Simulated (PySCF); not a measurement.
# C5H3F3O: runs on many settings, part 2 of 2

PySCF 2.14.0. Atoms count from 0.

### 6 Indirect couplings: wB97X-D/6-31G* in dichloromethane

The job: settings as JSON, then the geometry in Å.

```
{"job": {"kind": "j", "xc": "wB97X-D", "basis": "6-31G*", "solvent": "dichloromethane"}, "charge": 0, "multiplicity": 1}
O      0.957153    -1.485204    -0.479865
C      0.632985    -0.406202    -0.061567
C     -0.709294     0.171815    -0.059840
C     -1.671129    -0.273411    -1.156621
C     -1.891444    -0.789624     0.000158
C      1.693793     0.549394     0.564681
F      1.749502     1.711681    -0.109169
F      2.918311     0.034167     0.576389
F      1.372476     0.859844     1.833063
H     -0.802211     1.164702     0.365958
H     -1.850629    -0.124693    -2.190548
H     -2.398315    -1.413155     0.691336
```

With the program's defaults for keys left out, this is: wB97X-D/6-31G* indirect spin-spin coupling, non-relativistic, IEF-PCM dichloromethane.

The log of the run:

```text
coarse grid: 11640 points
cycle   1  E = -566.5443999198  dE =  2.004e+00  |g| = 1.250e+00  |ddm| = 3.617e+00
cycle   2  E = -566.2969775172  dE =  2.474e-01  |g| = 1.787e+00  |ddm| = 1.992e+00
cycle   3  E = -566.8431038836  dE = -5.461e-01  |g| = 1.286e-01  |ddm| = 1.222e+00
cycle   4  E = -566.8455317711  dE = -2.428e-03  |g| = 7.921e-02  |ddm| = 1.352e-01
cycle   5  E = -566.8466391852  dE = -1.107e-03  |g| = 8.669e-03  |ddm| = 6.067e-02
cycle   6  E = -566.8466688407  dE = -2.966e-05  |g| = 3.999e-03  |ddm| = 1.625e-02
cycle   7  E = -566.8466741841  dE = -5.343e-06  |g| = 1.206e-03  |ddm| = 7.435e-03
final grid: 118176 points
cycle   8  E = -566.8094198944  dE = -1.525e-04  |g| = 9.868e-03  |ddm| = 3.995e-02
cycle   9  E = -566.8094242588  dE = -4.364e-06  |g| = 9.571e-03  |ddm| = 1.432e-02
cycle  10  E = -566.8094376635  dE = -1.340e-05  |g| = 8.500e-04  |ddm| = 5.535e-03
cycle  11  E = -566.8094378084  dE = -1.448e-07  |g| = 5.167e-04  |ddm| = 1.067e-03
cycle  12  E = -566.8094378609  dE = -5.259e-08  |g| = 1.776e-04  |ddm| = 6.213e-04
cycle  13  E = -566.8094378677  dE = -6.784e-09  |g| = 4.386e-05  |ddm| = 1.566e-04
cycle  14  E = -566.8094378685  dE = -7.254e-10  |g| = 1.330e-05  |ddm| = 9.005e-05
converged SCF energy = -566.8094378685

Indirect spin-spin couplings (Hz)
  i      j    bonds     total        FC       PSO       DSO        SD
  0 O    6 F    3     -0.126    -1.540    -0.783     0.150     2.047
  0 O    7 F    3     -2.714     0.251    -1.700    -0.051    -1.213
  0 O    8 F    3     -0.272    -1.516    -0.867     0.152     1.958
  0 O    9 H    3     -0.142    -1.280     0.838     0.301         -
  0 O   10 H    4     -0.563    -0.625    -0.006     0.068         -
  0 O   11 H    4     -0.566    -0.627    -0.006     0.067         -
  1 C    6 F    2     29.487    29.682    -1.044     0.299     0.550
  1 C    7 F    2     27.768    24.577     1.003     0.192     1.995
  1 C    8 F    2     29.557    29.664    -1.007     0.298     0.602
  1 C    9 H    2      9.489     9.975    -0.635     0.149         -
  1 C   10 H    3     -1.019    -0.989     0.087    -0.116         -
  1 C   11 H    3     -1.009    -0.980     0.087    -0.115         -
  2 C    6 F    3     -2.502    -2.411    -0.133     0.197    -0.156
  2 C    7 F    3      6.332     5.651     0.659    -0.266     0.287
  2 C    8 F    3     -2.429    -2.325    -0.144     0.200    -0.160
  2 C    9 H    1    168.618   167.175     0.184     1.259         -
  2 C   10 H    2      1.351     1.539     0.261    -0.449         -
  2 C   11 H    2      1.362     1.550     0.261    -0.449         -
  3 C    6 F    4      1.070     0.874     0.176    -0.054     0.074
  3 C    7 F    4      0.454     0.338     0.197    -0.242     0.160
  3 C    8 F    4     -0.426    -0.144    -0.135    -0.207     0.060
  3 C    9 H    2     -0.576    -0.421     0.096    -0.251         -
  3 C   10 H    1    221.123   221.727    -1.437     0.833         -
  3 C   11 H    2      4.714     5.060     0.597    -0.943         -
  4 C    6 F    4     -0.433    -0.161    -0.123    -0.208     0.059
  4 C    7 F    4      0.466     0.349     0.192    -0.241     0.166
  4 C    8 F    4      1.057     0.858     0.184    -0.055     0.071
  4 C    9 H    2     -0.553    -0.398     0.096    -0.251         -
  4 C   10 H    2      4.681     5.026     0.598    -0.943         -
  4 C   11 H    1    221.384   221.986    -1.436     0.834         -
  5 C    6 F    1   -268.626  -251.166   -25.593     1.569     6.563
  5 C    7 F    1   -256.158  -231.280   -31.240     1.574     4.789
  5 C    8 F    1   -268.508  -251.083   -25.591     1.569     6.598
  5 C    9 H    3     -0.894    -1.137    -0.270     0.512         -
  5 C   10 H    4     -0.335    -0.308     0.087    -0.114         -
  5 C   11 H    4     -0.335    -0.308     0.087    -0.114         -
  6 F    7 F    2    123.052    97.874   -18.653    -0.085    43.916
  6 F    8 F    2    181.237   115.562    11.429    -0.015    54.262
  6 F    9 H    4      2.657     2.566    -1.066     1.348    -0.190
  6 F   10 H    5      0.320     0.503     0.095    -0.222    -0.056
  7 F    8 F    2    122.316    97.530   -18.954    -0.085    43.825
  7 F    9 H    4     -2.236    -1.257     0.313    -1.307     0.016
  7 F   10 H    5     -0.616    -0.217     0.422    -0.837     0.016
  7 F   11 H    5     -0.619    -0.221     0.419    -0.833     0.016
  8 F    9 H    4      2.747     2.667    -1.104     1.375    -0.191
  8 F   11 H    5      0.325     0.508     0.100    -0.227    -0.056
  9 H   10 H    3     -2.137    -1.345     0.827    -1.618         -
  9 H   11 H    3     -2.144    -1.352     0.829    -1.621         -
 10 H   11 H    3     -0.174     0.946     1.641    -2.761         -
```

Wall time 24 s (1 thread of Arm Neoverse V1, shared host); peak memory 0.79 GiB.

This basis has no tight s functions, so the Fermi-contact terms are rough.

Couplings of 1 Hz or more over one to four bonds, nine at most for each number, with means over like pairs (isotopes 13C, 19F, 1H, 17O):

```
  pair  bonds  J (Hz)  Fermi contact (Hz)  dihedral (°)
 C5–F6      1  -264.4              -244.5             –
C3–H10      1   221.3               221.9             –
 C2–H9      1   168.6               167.2             –
 F6–F7      2   142.2               103.7             –
 C1–F6      2    28.9                28.0             –
 C1–H9      2     9.5                10.0             –
C3–H11      2     4.7                 5.0             –
C2–H10      2     1.4                 1.5             –
H9–H10      3    -2.1                -1.3            75
 O0–F6      3    -1.0                -0.9             –
C1–H10      3    -1.0                -1.0           -75
 F6–H9      4     1.1                 1.3             –
```

Means hide unlike values in this fixed geometry: F6–H9 from -2.2 to 2.7 Hz. They hold only if the pairs exchange fast.

The spin-dipole term was solved for some atoms only; pairs without it lack that part.

The response was solved for the nuclei of F, H alone, so couplings that need other nuclei can be missing.

Quadrupole couplings from the field gradients of the same density:

```
atom  isotope  eQq/h (MHz)     η
  O0      17O         10.8  0.34
```

Shifts (PBE0/pcSseg-1, unscaled) and these couplings together give the proton spectrum at 400 MHz below.

¹H NMR δ 6.59 (d, J = 2.1 Hz, 2H), 2.71 (tq, J = 2.1, 1.1 Hz, 1H). The letters are first-order; like nuclei with unlike couplings give more lines.

### 7 Summary of results

The summary covers parts 1 to 2.

| quantity | value |
| --- | --- |
| ¹³C shifts against TMS (PBE0/pcSseg-1, means over atoms taken as alike) | 201.7, 126.3, 108.4, 21.5 ppm |
| ¹H shifts against TMS (PBE0/pcSseg-1, means over atoms taken as alike) | 6.59, 2.71 ppm |
| ¹⁷O shifts against H2O (PBE0/pcSseg-1) | 630.3 ppm |
| ¹⁹F shifts against CFCl3 (PBE0/pcSseg-1, means over atoms taken as alike) | -94.3 ppm |
| potential on the surface of density 0.002 e/bohr³, 1st and 99th percentile | -1.41 V and 1.70 V |
| lowest singlet (PBE0/def2-SVPD) | 4.19 eV (296 nm), f = 0.001 |
| brightest single state of those computed | state 5, 6.78 eV, f = 0.132 |
| lowest triplet | 3.62 eV |
| largest coupling of the table (wB97X-D/6-31G*) | ¹J(C,F) C5–F6, -264.4 Hz (mean over like pairs) |
| property runs in this session | 5, of which 1 failed and 1 gave unsound results |

In words: Single values in the summary come from the first sound run of each kind (PBE0/pcSseg-1; PBE0/def2-SVPD; wB97X-D/6-31G*), which need not be the best level. C1 (ketone carbonyl carbon) lies farthest downfield among carbon, at 201.7 ppm; low-lying n→π* states of the double bond to the heteroatom give a large paramagnetic term (-263 ppm). The most deshielded hydrogen is H10, H11 (mean) (hydrogen on an alkene CH), at 6.59 ppm: a vinylic proton, deshielded by the sp2 carbon and the C=C anisotropy. At PBE0/pcSseg-1: The largest span, 1269 ppm, is at O0, where the paramagnetic term is -692 ppm. By nearest atom (PBE0/pcSseg-1), the HOMO sits on O0 43 %; 5 C atoms about 9 % each and the LUMO on C1 38 %; O0 28 %. The lowest singlet, at 4.19 eV, is HOMO→LUMO 0.92 and is dark; of the 6 states computed, the strongest absorption comes from state 5 at 6.78 eV (the last state computed absorbs too, and its partners may lie past the list). The lowest triplet lies 0.58 eV below the lowest singlet (triplets in Tamm-Dancoff, singlets in full TDDFT). In the run at wB97X-D/6-31G*, the largest coupling of the table is C5–F6 (mean over like pairs), -264.4 Hz, of which the Fermi-contact term gives -244.5 Hz. Couplings across rotatable bonds belong to this one conformer; where others are populated, the observed values are averages. Density functionals describe couplings to fluorine poorly, F–F couplings above all, so those rows are rough. Couplings from bases without tight functions are rough.
